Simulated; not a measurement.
# WOCl4 (WCl₄O): geometry optimisation

Aim: relax WOCl4 (WCl₄O) at this level.

Program: an electronic-structure code. Level of theory: RKS B3LYP-D4/def2-SVP. These are calculated values, not measurements.

### Step 1. Where the work starts

6 atoms, charge 0, spin multiplicity 1.

Atoms are counted from 1 here; the program's logs count them from 0.

Bond lengths: W1–O2 1.694 Å, W1–Cl3 2.316 Å, W1–Cl4 2.316 Å, W1–Cl5 2.316 Å, W1–Cl6 2.316 Å. Angles: O2–W1–Cl3 103.7°, O2–W1–Cl4 103.7°, O2–W1–Cl5 103.7°, O2–W1–Cl6 103.7°, Cl3–W1–Cl4 86.8°, Cl3–W1–Cl5 152.6°, Cl3–W1–Cl6 86.8°, Cl4–W1–Cl5 86.8°, Cl4–W1–Cl6 152.6°, Cl5–W1–Cl6 86.8°.

Coordinates:

```
atom     x (Å)     y (Å)     z (Å)
  W1   0.00003  -0.00026   0.08330
  O2   0.00152  -0.00551   1.77704
 Cl3   2.25001   0.01335  -0.46662
 Cl4  -0.01229   2.25189  -0.45781
 Cl5  -2.25074  -0.01054  -0.46369
 Cl6   0.01148  -2.24893  -0.47221
```

### Step 2. Relaxation

Input file input.yaml:

```yaml
crystal:
  periodic: [false, false, false]
  atoms:
    - { symbol: W, position_ang: [2.9e-05, -0.000255, 0.083302] }
    - { symbol: O, position_ang: [0.001523, -0.005515, 1.777039] }
    - { symbol: Cl, position_ang: [2.250008, 0.013353, -0.466615] }
    - { symbol: Cl, position_ang: [-0.012286, 2.25189, -0.457809] }
    - { symbol: Cl, position_ang: [-2.250743, -0.010541, -0.463692] }
    - { symbol: Cl, position_ang: [0.011479, -2.248932, -0.472215] }
basis:
  gaussian: { orbitals: def2-SVP }
hamiltonian:
  xc: { name: B3LYP }
  dispersion: d4
output:
  forces: true
relax:
  f_tol: 0.003
  max_steps: 120
```

Run with:

```sh
> dft run input.yaml --threads 1 --pin off --max-ram 2560MiB --backend cpu --events-out ev --progress --plain --runs-dir out
```

What it wrote (excerpt; [...] marks lines left out):

```text
Warning: RAYON_NUM_THREADS=1 ignored (pool sized by the plan → 1); use --threads N
[...]
Functional definition: B3LYP
[...]
1178 factors; integrals over basis functions are off by at most 2.5e-4 eV
[...]
mean field -53954.39903901 eV, -1982.7875930786 hartree, gradient 1.0e-5 eV, S^2 0.000000; 0 other end points of the search recorded, 0 dependent functions left out
[...]
reference -53954.39934744 eV, -1982.7876044132 hartree; 45, 45 occupied and 73, 73 virtual orbitals, 1178 factors
relax step   1: F+E_penalty+E_count = -53954.93404299 eV  Δ(F+E_penalty+E_count) = +0.000e0 eV  max|allowed force component| = 8.768e-1 eV/Å  Δτ_max = 0.0000 Å  (33 SCF iters, accepted)
[...]
relax step   3: F+E_penalty+E_count = -53954.93986091 eV  Δ(F+E_penalty+E_count) = -3.093e-4 eV  max|allowed force component| = 8.835e-3 eV/Å  Δτ_max = 0.0056 Å  (35 SCF iters, accepted)
[...]
relax step   4: F+E_penalty+E_count = -53954.93987443 eV  Δ(F+E_penalty+E_count) = -1.353e-5 eV  max|allowed force component| = 2.920e-3 eV/Å  Δτ_max = 0.0017 Å  (28 SCF iters, accepted)
1178 factors; integrals over basis functions are off by at most 2.3e-4 eV
mean field -53954.40410780 eV, -1982.7877793529 hartree, gradient 2.0e-5 eV, S^2 0.000000; 1 other end points of the search recorded, 0 dependent functions left out
[...]
reference -53954.40441581 eV, -1982.7877906724 hartree; 45, 45 occupied and 73, 73 virtual orbitals, 1178 factors
Total energy: -53954.94018245 eV, -1982.8074797331 hartree
Atom 0 at     0.000064    -0.000290     0.091819 Å, force     0.000019    -0.000071     0.002643 eV/Å
Atom 1 at     0.001285    -0.005612     1.772180 Å, force    -0.000133    -0.000060     0.001818 eV/Å
Atom 2 at     2.247889     0.013383    -0.467580 Å, force     0.002920     0.000011    -0.001175 eV/Å
Atom 3 at    -0.012235     2.249714    -0.458798 Å, force    -0.000026     0.002914    -0.001147 eV/Å
Atom 4 at    -2.248555    -0.010435    -0.464505 Å, force    -0.002821     0.000018    -0.001041 eV/Å
Atom 5 at     0.011561    -2.246759    -0.473105 Å, force     0.000041    -0.002813    -0.001097 eV/Å
Dipole moment:    -0.000086     0.000441    -0.134962 e Å
```

Run time: 23 s. Hardware: 1 thread of Intel Xeon 6975P-C (Granite Rapids), shared host; peak memory 0.34 GiB.

The steps of the relaxation:

```
step  energy from step 1 (eV)  largest force component (eV/Å)
   1                   0.0000                          0.8768
   2                  -0.0055                          0.0293
   3                  -0.0058                          0.0088
   4                  -0.0058                          0.0029
```

Bond lengths before and after, largest changes first:

```
  bond  before (Å)  after (Å)  change (Å)
 W1–O2       1.694      1.680      -0.013
W1–Cl3       2.316      2.316      +0.000
W1–Cl4       2.316      2.316      +0.000
W1–Cl6       2.316      2.316      +0.000
W1–Cl5       2.316      2.316      +0.000
```

### Step 3. Outcome

| quantity | value |
| --- | --- |
| energy gained | 0.0058 eV |
| root mean square move | 0.004 Å |
| dipole moment | 0.65 D |

Bond lengths: W1–O2 1.680 Å, W1–Cl3 2.316 Å, W1–Cl4 2.316 Å, W1–Cl5 2.316 Å, W1–Cl6 2.316 Å. Angles: O2–W1–Cl3 103.9°, O2–W1–Cl4 103.9°, O2–W1–Cl5 103.9°, O2–W1–Cl6 103.9°, Cl3–W1–Cl4 86.7°, Cl3–W1–Cl5 152.1°, Cl3–W1–Cl6 86.7°, Cl4–W1–Cl5 86.7°, Cl4–W1–Cl6 152.1°, Cl5–W1–Cl6 86.7°. No frequencies were computed here.
